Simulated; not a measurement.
# NbTe4Mo: a closer look at a trial structure

This session takes a relaxed cell of NbTe4Mo and sets out to see whether it has a gap, which orbitals make up the states near it and how charge is shared and fit an equation of state.

Computed with an electronic-structure code (DFT PBE, scalar-relativistic, plane waves, PAW, unless a step's input says otherwise).

### Step 1. Starting point

It takes space group P-6m2 (No. 187, hexagonal). Conventional cell: a = 3.623 Å, b = 3.623 Å, c = 14.736 Å, α = 90.00°, β = 90.00°, γ = 120.00°. Nb (site symmetry -6m2) has 6 Te at 2.80 Å as nearest neighbours. Around Te (site symmetry 3m) lie 3 Mo at 2.75 Å. Around Te (site symmetry 3m) lie 3 Nb at 2.80 Å. Mo (site symmetry -6m2) is surrounded by 6 Te at 2.75 Å.

As a file:

```
Nb Te Mo
1.0
     3.62338    0.00000    0.00000
    -1.81169    3.13794    0.00000
     0.00000    0.00000   14.73590
Nb Te Mo
1 4 1
Cartesian
  0.0000 2.0920 0.0000
  0.0000 2.0920 5.5846
  1.8117 1.0460 12.8685
  0.0000 2.0920 9.1513
  1.8117 1.0460 1.8674
  1.8117 1.0460 7.3679
```

The cell was relaxed beforehand at this level, from a generated guess; it is a trial structure. At a tolerance of 0.05 Å it has space group P-6m2 (No. 187); it has 27.92 Å³/atom, an uncorrected energy of -0.35 eV/atom over the elements.

### Step 2. Electronic structure at the relaxed geometry

Contents of input.yaml:

```yaml
crystal:
  lattice:
    - [3.6233800774, 0.0, 0.0]
    - [-1.8116900387, 3.1379391946, 0.0]
    - [0.0, 0.0, 14.7358980029]
  atoms:
    - { symbol: Nb, position: [0.3333333333, 0.6666666667, 0.0] }
    - { symbol: Te, position: [0.3333333333, 0.6666666667, 0.3789822312] }
    - { symbol: Te, position: [0.6666666667, 0.3333333333, 0.8732772351] }
    - { symbol: Te, position: [0.3333333333, 0.6666666667, 0.6210177688] }
    - { symbol: Te, position: [0.6666666667, 0.3333333333, 0.1267227649] }
    - { symbol: Mo, position: [0.6666666667, 0.3333333333, 0.5] }
basis:
  ecutwfc: 420
kpoints:
  mp_grid: { grid: [12, 12, 4] }
  band_path:
    path:
      - [[0.0, 0.0, 0.0], [0.5, 0.0, 0.0], [0.33333333, 0.33333333, 0.0], [0.0, 0.0, 0.0], [0.0, 0.0, 0.5], [0.5, 0.0, 0.5], [0.33333333, 0.33333333, 0.5], [0.0, 0.0, 0.5]]
      - [[0.5, 0.0, 0.5], [0.5, 0.0, 0.0]]
      - [[0.33333333, 0.33333333, 0.5], [0.33333333, 0.33333333, 0.0]]
    npoints: 14
hamiltonian:
  xc: pbe
scf:
  occupations: { method: gaussian, width: 0.1 }
  n_extra_bands: 15
output:
  forces: true
  stress: true
  eigenvalues: true
  populations: true
  dos: { projected: true, de: 0.02, nscf_kmesh: { grid: [15, 15, 5] } }
  bader: true
  write_density: true
  write_potential: true
  elf: true
  volumetric_format: npy
```

Run with:

```sh
> dft run input.yaml --threads 1 --pin off --max-ram 2560MiB --backend cpu --events-out ev --progress --plain --runs-dir out
```

Standard output:

```text
Warning: RAYON_NUM_THREADS=1 ignored (pool sized by the plan → 1); use --threads N
scf.n_extra_bands = 15 over 46 filled bands (N_el = 91.0): the run solves 61 bands
Engine: dft, aarch64-unknown-linux-gnu
Pseudopotentials: kind: paw
Pseudopotential: Nb, paw, valence charge 13, recommended cutoff 420 eV (normal), Nb.paw
Pseudopotential: Te, paw, valence charge 16, recommended cutoff 420 eV (normal), Te.paw
Pseudopotential: Mo, paw, valence charge 14, recommended cutoff 420 eV (normal), Mo.paw
Functional definition: PBE
  parameter kappa = 0.804
  parameter beta = 0.06672455060314922
  exchange = pbe_x(kappa = kappa, mu = beta*pi^2/3)
  correlation = pbe_c(beta = beta)
Crystal: 6 atoms, lattice volume = 167.546 Å³
Basis set: ecut = 420 eV, 3217 PW (Γ), exchange–correlation on 50×50×200 points (8 copies of the dense FFT grid, shifted against one another)
Bands: 61, of which v1, the nominal top of the filled ones, is band 46 counted from 1 (45 counted from 0)
Symmetry: 12 space group operations
Space group: P-6m2 (ITA 187), of the structure as read, at distance tolerance 5.5e-5 Å
k-points: 57 of 576 (time reversal used)
Non-local potential: Nb, projectors of the file, l = 0: 3, l = 1: 2, l = 2: 2, l = 3: 1
Non-local potential: Te, projectors of the file, l = 0: 2, l = 1: 2, l = 2: 2, l = 3: 2
Non-local potential: Mo, projectors of the file, l = 0: 3, l = 1: 2, l = 2: 2, l = 3: 1
PAW form: soft (Blöchl's): semilocal exchange-correlation on the pseudo side does not see the compensation charge
PAW one-centre angular grid: Nb, 590 points (default); XC on 64 Gauss nodes
PAW one-centre angular grid: Te, 590 points (default); XC on 64 Gauss nodes
PAW one-centre angular grid: Mo, 590 points (default); XC on 64 Gauss nodes
Initial density: superposition of atomic densities (neutral atoms: chi_scale 0, normalization atom), corrected by the library's trained network
Initial wavefunctions: pseudopotential atomic-orbital guess
Functional: x = pbe(κ = 0.804, μ = 0.2195149727645171), c = pbe(β = 0.06672455060314922)
SCF iter   1: F=—  HF=-37430.226999 eV  |F-HF|=—  |Δ(HF+E_count)|=         —  Δρ=5.04e-3  dr2=1.21e-1  ethr=1.77e-3  ⟨swp⟩=7.2  Hψ=14551  notcnv=0  defer=82
preconditioner: auto → LDOS  [metal: Δε(μ)=0.066 eV  Ē_g=8.675 eV  σ=0.100 eV  W_gap=0.33  n_scr=52 (ndim 8)  ℏωp=17.0 eV  f_vac=0.057  D(μ)=3.70/eV (n_scr^D=8)  β→1.0]
SCF iter   2: F=—  HF=-37430.245516 eV  |F-HF|=—  |Δ(HF+E_count)|=   1.85e-2  Δρ=5.72e-3  dr2=2.14e-1  ethr=1.33e-4  ⟨swp⟩=2.0  Hψ=4942  notcnv=0  defer=389
SCF iter   3: F=—  HF=-37430.242729 eV  |F-HF|=—  |Δ(HF+E_count)|=   2.79e-3  Δρ=5.22e-3  dr2=1.51e-1  ethr=1.33e-4  ⟨swp⟩=2.0  Hψ=4265  notcnv=0  defer=389
SCF iter   4: F=—  HF=-37430.230331 eV  |F-HF|=—  |Δ(HF+E_count)|=   1.24e-2  Δρ=2.51e-3  dr2=3.91e-2  ethr=1.33e-4  ⟨swp⟩=1.0  Hψ=3946  notcnv=0  defer=320
SCF iter   5: F=—  HF=-37430.226794 eV  |F-HF|=—  |Δ(HF+E_count)|=   3.54e-3  Δρ=7.46e-4  dr2=2.61e-3  ethr=4.30e-5  ⟨swp⟩=1.9  Hψ=3168  notcnv=0  defer=320
SCF iter   6: F=—  HF=-37430.226539 eV  |F-HF|=—  |Δ(HF+E_count)|=   2.55e-4  Δρ=1.25e-4  dr2=1.03e-4  ethr=2.87e-6  ⟨swp⟩=2.0  Hψ=3665  notcnv=0  defer=315
SCF iter   7: F=—  HF=-37430.226532 eV  |F-HF|=—  |Δ(HF+E_count)|=   6.79e-6  Δρ=3.24e-5  dr2=2.34e-6  ethr=1.13e-7  ⟨swp⟩=2.1  Hψ=5046  notcnv=0  defer=315
SCF iter   8: F=—  HF=-37430.226557 eV  |F-HF|=—  |Δ(HF+E_count)|=   2.49e-5  Δρ=9.74e-6  dr2=2.05e-7  ethr=2.57e-9  ⟨swp⟩=2.0  Hψ=4833  notcnv=0  defer=315
SCF iter   9: F=-37430.226557 eV  HF=-37430.226557 eV  |F-HF|=8.29e-9  |Δ(HF+E_count)|=   4.92e-8  Δρ=3.02e-6  dr2=1.29e-8  ethr=1.10e-10  ⟨swp⟩=16.0  Hψ=25341  notcnv=0
SCF 1 converged in 9 iterations: F = -37430.226557 eV  dr2 = 1.29e-8
NSCF: frozen V_eff on 129 k-points
NSCF: frozen V_eff on 81 k-points
SCF converged after 9 iterations
Free energy (F): -37430.226557 eV
Harris-Foulkes:  -37430.226557 eV  (|F-HF|=8.29e-9)
Internal energy: -37430.207774 eV  (E = F + TS)
E sigma→0 (E₀):  -37430.217165 eV
Entropy (-TS):   -0.018784 eV (-3.131 meV/atom)
Fermi energy:    10.621319 eV
--- Per-component energies (eV) ---
  E_band       = -1269.926574
  E_kinetic    = 1556.705282
  E_local      = -8107.891591  (includes V_loc(G=0)·N_el)
  E_nonlocal   = -976.562860
  E_hartree    = 4444.424558
  E_xc         = -855.538007
  E_vxc        = -857.764119  (∫ρ·V_xc dr)
  E_paw        = -24925.552827  (= ΣΔE_a)
  E_vpaw       = -1773.260494  (= ΣTr[D̂ρ^β])
  E_aug_tail   = -0.000784  (compensation charges beyond the density's cutoff)
  E_ewald      = -8565.791545
  E_smearing   = -0.018784  (= −TS)
  E_closure    = 0.000000  (closes the sum)
  Σ components = -37430.226557   (vs F -37430.226557, Δ=0.00e0)
--- Forces (eV/Å), atoms counted from 1 ---
  atom   1  Nb    -0.00000000     0.00000000     0.00000000
  atom   2  Te     0.00000000     0.00000000    -0.00060754
  atom   3  Te     0.00000000    -0.00000000     0.00008606
  atom   4  Te     0.00000000     0.00000000     0.00060754
  atom   5  Te     0.00000000    -0.00000000    -0.00008606
  atom   6  Mo     0.00000000    -0.00000000     0.00000000
  max |Σ_I F_I| component: 5.78e-18 eV/Å
--- Stress (GPa, compression-positive) ---
        0.001616       0.000000       0.000000
        0.000000       0.001616       0.000000
        0.000000       0.000000       0.014200
  P = ⅓ Tr σ = 0.0058 GPa (0.058 kbar)
--- Band table (eV; the first three rows and the last of 57) ---
  k-point 0: bands = ["-50.2797", "-44.2636", "-26.0403", "-26.0403", "-26.0292", "-26.0292", "-25.9797", "-25.9797", "-25.9693", "-25.9693", "-25.9574", "-25.9476", "-25.6762", "-25.6762", "-25.6739", "-25.6739", "-25.6292", "-25.6292", "-25.6259", "-25.6259", "-25.6147", "-25.6088", "-24.3881", "-24.3117", "-24.3117", "-20.3345", "-20.2896", "-20.2896", "-1.9375", "-1.5224", "-1.0084", "-0.6401", "5.3580", "6.2739", "8.1181", "8.7037", "8.7037", "9.4397", "9.4397", "9.4789", "9.4789", "10.0529", "10.1159", "10.2949", "10.2949", "10.9824", "13.2924", "13.2924", "13.5629", "13.5629", "13.7011", "13.7011", "13.9393", "13.9393", "15.7512", "16.3426", "17.4900", "18.0257", "18.4514", "19.0030", "19.3570"]
  k-point 1: bands = ["-50.2797", "-44.2636", "-26.0403", "-26.0403", "-26.0292", "-26.0292", "-25.9797", "-25.9797", "-25.9693", "-25.9693", "-25.9574", "-25.9476", "-25.6762", "-25.6762", "-25.6739", "-25.6739", "-25.6292", "-25.6292", "-25.6259", "-25.6259", "-25.6147", "-25.6088", "-24.3881", "-24.3117", "-24.3117", "-20.3345", "-20.2896", "-20.2896", "-1.9324", "-1.5415", "-0.9716", "-0.6639", "5.4447", "6.1024", "8.3786", "8.7037", "8.7037", "9.4389", "9.4389", "9.4798", "9.4798", "9.5647", "10.2948", "10.2948", "10.4096", "10.9908", "13.2917", "13.2917", "13.5610", "13.5610", "13.7082", "13.7082", "13.9346", "13.9346", "15.8707", "16.2898", "17.5881", "18.0728", "18.3755", "18.5910", "19.3789"]
  k-point 2: bands = ["-50.2797", "-44.2636", "-26.0403", "-26.0403", "-26.0292", "-26.0292", "-25.9797", "-25.9797", "-25.9693", "-25.9693", "-25.9574", "-25.9476", "-25.6762", "-25.6762", "-25.6739", "-25.6739", "-25.6292", "-25.6292", "-25.6259", "-25.6259", "-25.6147", "-25.6088", "-24.3881", "-24.3117", "-24.3117", "-20.3345", "-20.2896", "-20.2896", "-1.9270", "-1.5597", "-0.9301", "-0.6937", "5.5974", "5.8777", "8.7037", "8.7037", "8.9040", "8.9884", "9.4381", "9.4381", "9.4807", "9.4807", "10.2947", "10.2947", "10.5128", "11.0003", "13.2909", "13.2909", "13.5592", "13.5592", "13.7154", "13.7154", "13.9298", "13.9298", "16.0854", "16.1454", "17.8656", "18.0043", "18.2017", "18.2822", "19.4049"]
  k-point 56: bands = ["-50.2730", "-44.2513", "-26.0422", "-26.0258", "-26.0208", "-26.0204", "-25.9958", "-25.9843", "-25.9739", "-25.9732", "-25.9524", "-25.9386", "-25.6711", "-25.6664", "-25.6655", "-25.6653", "-25.6358", "-25.6326", "-25.6297", "-25.6292", "-25.6073", "-25.6001", "-24.4005", "-24.3627", "-24.3287", "-20.4102", "-20.3835", "-20.2829", "0.0668", "0.3739", "0.4768", "0.6211", "6.1556", "6.2688", "6.5300", "6.6528", "6.8475", "7.1734", "7.3887", "7.5077", "8.0833", "8.0858", "8.8292", "9.0600", "10.4145", "11.0951", "11.3568", "12.4188", "12.4403", "12.7953", "12.9430", "13.6591", "14.1081", "14.7242", "15.4982", "15.8962", "16.2205", "16.2444", "17.7712", "17.8227", "19.2418"]
--- Löwdin populations: 6 sites ---
  site symbol       q [e]
     0     Nb     12.9563
     1     Te     15.8879
     2     Te     15.9413
     3     Te     15.8879
     4     Te     15.9413
     5     Mo     14.0159
  spilling = 0.004060 (of n_electrons = 91.000000)
--- Bader charges: 6 sites ---
  site symbol  charge [e]  shift [e]
     0     Nb      1.0736     0.0004
     1     Te     -0.3032     0.0002
     2     Te     -0.5463     0.0002
     3     Te     -0.3031     0.0002
     4     Te     -0.5464     0.0002
     5     Mo      0.6254     0.0005
  estimated error of the sums over rays = 6.6e-4 e
```

Run time: 5.1 min. Hardware: 1 thread of Arm Neoverse V1, shared host; peak memory 1 GiB.

By site:

| atom | Löwdin electrons | Bader charge (e) | Bader volume (Å³) |
| --- | --- | --- | --- |
| Nb1 | 12.96 | +1.07 | 16.2 |
| Te2 | 15.89 | -0.30 | 32.9 |
| Te3 | 15.94 | -0.55 | 34.3 |
| Te4 | 15.89 | -0.30 | 32.9 |
| Te5 | 15.94 | -0.55 | 34.3 |
| Mo6 | 14.02 | +0.63 | 17.0 |

The Löwdin counts miss 0.37 of the 91 electrons, which the atomic orbitals do not span, so they are no charges.

bands.tsv at the labelled points (eV, zero at the Fermi level; the bands nearest the Fermi level):

```tsv
point	band 42	band 43	band 44	band 45	band 46	band 47	band 48	band 49
Γ	-0.57	-0.51	-0.33	-0.33	0.36	2.67	2.67	2.94
M	-1.48	-0.86	-0.68	-0.41	-0.20	1.08	1.42	2.17
K	-2.71	-1.71	-1.50	-0.21	0.50	0.73	1.64	1.81
Γ	-0.57	-0.51	-0.33	-0.33	0.36	2.67	2.67	2.94
A	-1.14	-0.33	-0.33	-0.11	0.38	2.67	2.67	2.94
L	-1.50	-0.85	-0.66	-0.40	-0.21	1.08	1.44	2.17
H	-2.54	-1.79	-1.56	-0.21	0.47	0.73	1.80	1.82
A	-1.14	-0.33	-0.33	-0.11	0.38	2.67	2.67	2.94
L	-1.50	-0.85	-0.66	-0.40	-0.21	1.08	1.44	2.17
M	-1.48	-0.86	-0.68	-0.41	-0.20	1.08	1.42	2.17
H	-2.54	-1.79	-1.56	-0.21	0.47	0.73	1.80	1.82
K	-2.71	-1.71	-1.50	-0.21	0.50	0.73	1.64	1.81
```

States per cell in windows of 1 eV, from dos.tsv and pdos.tsv (zero at the Fermi level):

```csv
from,to,total,Nb 4d,Te 5p,Mo 4d
-8,-7,0.00,0.00,0.00,0.00
-7,-6,0.00,0.00,0.00,0.00
-6,-5,0.38,0.00,0.27,0.05
-5,-4,4.42,0.38,3.06,0.59
-4,-3,4.86,0.53,3.20,0.64
-3,-2,5.30,0.73,3.18,1.09
-2,-1,6.76,1.10,3.98,1.38
-1,0,5.31,1.35,2.30,1.44
0,1,1.16,0.66,0.27,0.17
1,2,4.71,0.53,1.37,2.48
2,3,6.61,2.82,2.43,0.87
3,4,3.97,0.93,1.91,0.70
4,5,1.83,0.29,0.39,0.05
5,6,1.77,0.04,0.19,0.02
```

A further 64 or so states lie below the table's range.

Density in a lattice plane of the grid's cell (edges 3.62 and 14.74 Å, at 0.333 of the third edge), which holds Te and Mo.

Ten even steps from '0' (0.03 e/Å³) to '9' (10.43 e/Å³):
```
000000
000281
000292
000000
000000
000000
000000
000000
000020
000363
000020
000000
000000
000000
000000
000000
000292
000281
000000
000000
```
Columns run along the first of these edges and rows up along the second, over one cell in 6 and 20 even steps from the bottom left corner. Atoms in the plane (fractional): Te at (0.67, 0.87), Te at (0.67, 0.13), Mo at (0.67, 0.50).

ELF in the same plane.

Ten even steps from '0' (0.02) to '9' (0.75):
```
414767
837404
717404
606999
000242
585000
777313
767424
464484
132949
464484
767424
777313
585000
000242
606999
717404
837404
414767
131222
```
Columns run along the first of these edges and rows up along the second, over one cell in 6 and 20 even steps from the bottom left corner. Atoms in the plane (fractional): Te at (0.67, 0.87), Te at (0.67, 0.13), Mo at (0.67, 0.50).

Both are smooth fields of the valence electrons: close to the nuclei they are not physical.

The highest ELF values outside the cores: 0.82 beside Te, off the lines to its neighbours, 1.4 Å from Te; 0.67 on the Te–Nb line, 1.2 Å from Te; 0.65 on the Te–Mo line, 1.2 Å from Te.

[end of part 1 of 4]
